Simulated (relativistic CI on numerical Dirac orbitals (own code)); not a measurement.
**Mc³⁺: one ion under different settings**

Aim: see what numerical and physical settings do to the SCF, the total energy and the lowest levels of Mc³⁺.

Method: Dirac-Coulomb-Breit CI, KLI orbitals optimised for each configuration, model QED (radiative potential, 1s self-energy scaled to tabulated hydrogen-like ionisation energies), numerical settings as typed. Code: relativistic CI on numerical Dirac orbitals (own code) version 3.

**1. The system**

```
ion            : Mc³⁺ (Mc IV)
nuclear charge : 115
electrons      : 112
isotope        : A = 290
```

**2. Usual settings**

Settings, as recorded:

```ini
atom Mc  Z=115  charge=3  electrons=112
nucleus A=290  rms_radius_fm=6.1036
hamiltonian dirac-coulomb  breit=on  qed=on  c_scale=1
orbitals kli  potential=per-configuration
slater_scale 1
correlation none
mixing on
grid step=0.0125 r_max=80.9
scf mixing=0.4 start=green max_iterations=150 tolerance=2e-08 node_fill=0.05
configurations
  [Rn] 5f14 6d10 7s2
  [Rn] 5f14 6d10 7s 7p
end
```

Launch:

```console
$ python run_levels.py task.json out
```

One command runs all members of the session, one after another, from task.json.

The program writes no log. Results of the run, from its result record (rounded, main fields):

```text
status: converged
levels [i, E_cm, J2, conf, term, w_term, w_jj]:
  - [0, 0, 0, "7s2", "1S", 1, 1]
  - [1, 68888.446, 0, "7s 7p", "3P*", 1, 1]
  - [2, 80291.558, 2, "7s 7p", "3P*", 0.8303, 0.964]
  - [3, 140582.07, 4, "7s 7p", "3P*", 1, 1]
  - [4, 159537.9, 2, "7s 7p", "1P*", 0.8303, 0.964]
total_energy [Ha]: -50795.094247
n_levels_all: 5
overlap: 3.31025e-11
scf_iterations: [13, 13]
orbital_energies [Ha]: {"1s": -7559.02, "2s": -1556.9, "2p1/2": -1521.97, "2p3/2": -1058.38, "3s": -420.747, "3p1/2": -402.598, "3p3/2": -290.049, "3d3/2": -260.687, "3d5/2": -242.158, "4s": -122.833, "4p1/2": -113.702, "4p3/2": -81.311, "4d3/2": -66.9608, "4d5/2": -61.885, "4f5/2": -43.1312, "4f7/2": -41.6262, "5s": -33.5414, "5p1/2": -29.3722, "5p3/2": -19.9957, "5d3/2": -13.8799, "5d5/2": -12.5806, "5f5/2": -5.3087, "5f7/2": -5.02136, "6s": -7.5068, "6p1/2": -5.94072, "6p3/2": -3.84844, "6d3/2": -2.00986, "6d5/2": -1.82553, "7s": -1.73563}
configurations [conf, odd, states, E_av_Ha, breit_Ha, qed_Ha]:
  - ["7s2", 0, 1, -50946.58213, 88.83, 62.66]
  - ["7s 7p", 1, 12, -50946.01245, 88.82, 62.66]
scf_steps of the first configuration [iteration, E_Ha, residual, outer_eigenvalue_Ha]:
  - [1, -50855.01453, 3.81, -3.203]
  - [2, -50935.65169, 1.74, -2.082]
  - [3, -50945.32951, 0.568, -1.759]
  - [4, -50946.52899, 0.157, -1.782]
  - [5, -50946.57653, 0.0351, -1.746]
  - [6, -50946.57859, 0.0126, -1.732]
  - [7, -50946.58366, 0.00763, -1.738]
  - [8, -50946.58224, 0.000732, -1.736]
  - [9, -50946.58215, 8.6e-05, -1.736]
  - [10, -50946.58213, 5.63e-06, -1.736]
  - [11, -50946.58213, 3.98e-07, -1.736]
  - [12, -50946.58213, 8.43e-08, -1.736]
  - [13, -50946.58213, 1.48e-09, -1.736]
```

Run time: 0.56 s. Hardware: 1 thread, shared host.

**3. Slater scale 0.6, start potential previous**

Settings, as recorded:

```ini
atom Mc  Z=115  charge=3  electrons=112
nucleus A=290  rms_radius_fm=6.1036
hamiltonian dirac-coulomb  breit=on  qed=on  c_scale=1
orbitals kli  potential=per-configuration
slater_scale 0.6
correlation none
mixing on
grid step=0.0125 r_max=80.9
scf mixing=0.4 start=previous max_iterations=150 tolerance=2e-08 node_fill=0.05
configurations
  [Rn] 5f14 6d10 7s2
  [Rn] 5f14 6d10 7s 7p
end
```

Main fields:

```text
status: converged
levels [i, E_cm, J2, conf, term, w_term]:
  - [0, 0, 0, "7s2", "1S", 1]
  - [1, 74407.746, 0, "7s 7p", "3P*", 1]
  - [2, 81842.924, 2, "7s 7p", "3P*", 0.7786]
  - [3, 142376.96, 4, "7s 7p", "3P*", 1]
  - [4, 153155.27, 2, "7s 7p", "1P*", 0.7786]
total_energy [Ha]: -50795.094247
n_levels_all: 5
overlap: 3.31008e-11
scf_iterations: [13, 10]
orbital_energies [Ha]: {"1s": -7559.02, "2s": -1556.9, "2p1/2": -1521.97, "2p3/2": -1058.38, "3s": -420.747, "3p1/2": -402.598, "3p3/2": -290.049, "3d3/2": -260.687, "3d5/2": -242.158, "4s": -122.833, "4p1/2": -113.702, "4p3/2": -81.311, "4d3/2": -66.9608, "4d5/2": -61.885, "4f5/2": -43.1312, "4f7/2": -41.6262, "5s": -33.5414, "5p1/2": -29.3722, "5p3/2": -19.9957, "5d3/2": -13.8799, "5d5/2": -12.5806, "5f5/2": -5.3087, "5f7/2": -5.02136, "6s": -7.5068, "6p1/2": -5.94072, "6p3/2": -3.84844, "6d3/2": -2.00986, "6d5/2": -1.82553, "7s": -1.73563}
configurations [conf, odd, states, E_av_Ha, breit_Ha, qed_Ha]:
  - ["7s2", 0, 1, -50946.58213, 88.83, 62.66]
  - ["7s 7p", 1, 12, -50946.01245, 88.82, 62.66]
scf_steps of the first configuration [iteration, E_Ha, residual, outer_eigenvalue_Ha]:
  - [1, -50932.8015, 1.62, -1.311]
  - [2, -50943.9024, 0.905, -1.679]
  - [3, -50946.17472, 0.36, -1.778]
  - [4, -50946.47472, 0.18, -1.776]
  - [5, -50946.57933, 0.0126, -1.749]
  - [6, -50946.5817, 0.00392, -1.74]
  - [7, -50946.58191, 0.000723, -1.736]
  - [8, -50946.58215, 0.000294, -1.736]
  - [9, -50946.58215, 0.00014, -1.736]
  - [10, -50946.58213, 3.18e-06, -1.736]
  - [11, -50946.58213, 1.06e-07, -1.736]
  - [12, -50946.58213, 4.85e-08, -1.736]
  - [13, -50946.58213, 2.06e-09, -1.736]
```

Wall time 0.51 s (1 thread, shared host).

**4. Node fill 0.5**

Settings, as recorded:

```ini
atom Mc  Z=115  charge=3  electrons=112
nucleus A=290  rms_radius_fm=6.1036
hamiltonian dirac-coulomb  breit=on  qed=on  c_scale=1
orbitals kli  potential=per-configuration
slater_scale 1
correlation none
mixing on
grid step=0.0125 r_max=80.9
scf mixing=0.4 start=green max_iterations=150 tolerance=2e-08 node_fill=0.5
configurations
  [Rn] 5f14 6d10 7s2
  [Rn] 5f14 6d10 7s 7p
end
```

Main fields:

```text
status: converged
levels [i, E_cm, J2, conf, term, w_term]:
  - [0, 0, 0, "7s2", "1S", 1]
  - [1, 66957.72, 0, "7s 7p", "3P*", 1]
  - [2, 78333.344, 2, "7s 7p", "3P*", 0.8236]
  - [3, 141529.9, 4, "7s 7p", "3P*", 1]
  - [4, 160072.29, 2, "7s 7p", "1P*", 0.8236]
total_energy [Ha]: -50795.086528
n_levels_all: 5
overlap: 3.23013e-11
scf_iterations: [13, 13]
orbital_energies [Ha]: {"1s": -7552.82, "2s": -1553.23, "2p1/2": -1517.88, "2p3/2": -1055.06, "3s": -418.963, "3p1/2": -400.66, "3p3/2": -288.445, "3d3/2": -258.932, "3d5/2": -240.512, "4s": -121.976, "4p1/2": -112.79, "4p3/2": -80.5613, "4d3/2": -66.1808, "4d5/2": -61.1495, "4f5/2": -42.3902, "4f7/2": -40.906, "5s": -33.206, "5p1/2": -29.0269, "5p3/2": -19.7585, "5d3/2": -13.6484, "5d5/2": -12.3665, "5f5/2": -5.12862, "5f7/2": -4.8481, "6s": -7.37409, "6p1/2": -5.81525, "6p3/2": -3.76876, "6d3/2": -1.95178, "6d5/2": -1.7741, "7s": -1.70153}
configurations [conf, odd, states, E_av_Ha, breit_Ha, qed_Ha]:
  - ["7s2", 0, 1, -50946.32344, 88.62, 62.62]
  - ["7s 7p", 1, 12, -50945.75436, 88.62, 62.62]
scf_steps of the first configuration [iteration, E_Ha, residual, outer_eigenvalue_Ha]:
  - [1, -50855.01453, 3.95, -3.203]
  - [2, -50937.18427, 1.8, -2.05]
  - [3, -50945.16345, 0.588, -1.726]
  - [4, -50946.47549, 0.171, -1.75]
  - [5, -50946.33658, 0.0383, -1.712]
  - [6, -50946.30544, 0.0143, -1.697]
  - [7, -50946.33346, 0.0079, -1.704]
  - [8, -50946.32436, 0.000956, -1.702]
  - [9, -50946.32359, 0.000134, -1.702]
  - [10, -50946.32345, 5.97e-06, -1.702]
  - [11, -50946.32344, 2.33e-07, -1.702]
  - [12, -50946.32344, 9.29e-08, -1.702]
  - [13, -50946.32344, 2.15e-09, -1.702]
```

Wall time 0.57 s (1 thread, shared host).

**5. Iteration limit 30**

Settings: those of step 4 with these lines changed.

```diff
@@ -8,3 +8,3 @@
 grid step=0.0125 r_max=80.9
-scf mixing=0.4 start=green max_iterations=150 tolerance=2e-08 node_fill=0.5
+scf mixing=0.4 start=green max_iterations=30 tolerance=2e-08 node_fill=0.05
 configurations
```

Main fields:

```text
status: converged
levels [i, E_cm, J2, conf, term, w_term]:
  - [0, 0, 0, "7s2", "1S", 1]
  - [1, 68888.446, 0, "7s 7p", "3P*", 1]
  - [2, 80291.558, 2, "7s 7p", "3P*", 0.8303]
  - [3, 140582.07, 4, "7s 7p", "3P*", 1]
  - [4, 159537.9, 2, "7s 7p", "1P*", 0.8303]
total_energy [Ha]: -50795.094247
n_levels_all: 5
overlap: 3.31025e-11
scf_iterations: [13, 13]
orbital_energies [Ha]: {"1s": -7559.02, "2s": -1556.9, "2p1/2": -1521.97, "2p3/2": -1058.38, "3s": -420.747, "3p1/2": -402.598, "3p3/2": -290.049, "3d3/2": -260.687, "3d5/2": -242.158, "4s": -122.833, "4p1/2": -113.702, "4p3/2": -81.311, "4d3/2": -66.9608, "4d5/2": -61.885, "4f5/2": -43.1312, "4f7/2": -41.6262, "5s": -33.5414, "5p1/2": -29.3722, "5p3/2": -19.9957, "5d3/2": -13.8799, "5d5/2": -12.5806, "5f5/2": -5.3087, "5f7/2": -5.02136, "6s": -7.5068, "6p1/2": -5.94072, "6p3/2": -3.84844, "6d3/2": -2.00986, "6d5/2": -1.82553, "7s": -1.73563}
configurations [conf, odd, states, E_av_Ha, breit_Ha, qed_Ha]:
  - ["7s2", 0, 1, -50946.58213, 88.83, 62.66]
  - ["7s 7p", 1, 12, -50946.01245, 88.82, 62.66]
scf_steps of the first configuration [iteration, E_Ha, residual, outer_eigenvalue_Ha]:
  - [1, -50855.01453, 3.81, -3.203]
  - [2, -50935.65169, 1.74, -2.082]
  - [3, -50945.32951, 0.568, -1.759]
  - [4, -50946.52899, 0.157, -1.782]
  - [5, -50946.57653, 0.0351, -1.746]
  - [6, -50946.57859, 0.0126, -1.732]
  - [7, -50946.58366, 0.00763, -1.738]
  - [8, -50946.58224, 0.000732, -1.736]
  - [9, -50946.58215, 8.6e-05, -1.736]
  - [10, -50946.58213, 5.63e-06, -1.736]
  - [11, -50946.58213, 3.98e-07, -1.736]
  - [12, -50946.58213, 8.43e-08, -1.736]
  - [13, -50946.58213, 1.48e-09, -1.736]
```

Run time: 0.56 s. Hardware: 1 thread, shared host.

**6. Comparison**

| setting | total energy less usual (Ha) | largest shift of a level among the lowest eight of both runs, same label and place (cm⁻¹) | SCF iterations | time | lowest level | kind of change |
| --- | --- | --- | --- | --- | --- | --- |
| usual | 0 | 0 | 26 | 0.56 s | 7s2 1S0 | - |
| Slater scale 0.6, start potential previous | 0 | 6380 | 23 | 0.51 s | 7s2 1S0 | model term |
| node fill 0.5 | 0.00772 | 1960 | 26 | 0.57 s | 7s2 1S0 | numerical |
| iteration limit 30 | 0 | 0 | 26 | 0.56 s | 7s2 1S0 | numerical |

**7. Summary of results**

| quantity | value |
| --- | --- |
| lowest level, usual settings | 7s2 1S0 |
| total energy | -50795.0942 Ha |
| first excitation | 68888 cm⁻¹ |

**Reading.** Among the runs whose levels can be followed, they move most under «Slater scale 0.6, start potential previous» (model term), by up to 6380 cm⁻¹. No visible change in the result comes from «iteration limit 30». Only the listed configurations are in the model. In a near-neutral ion this small CI can misplace whole configurations by 10,000 cm⁻¹ or more, above all where the count of f electrons changes. The first configuration was taken from a lighter ion with as many electrons.
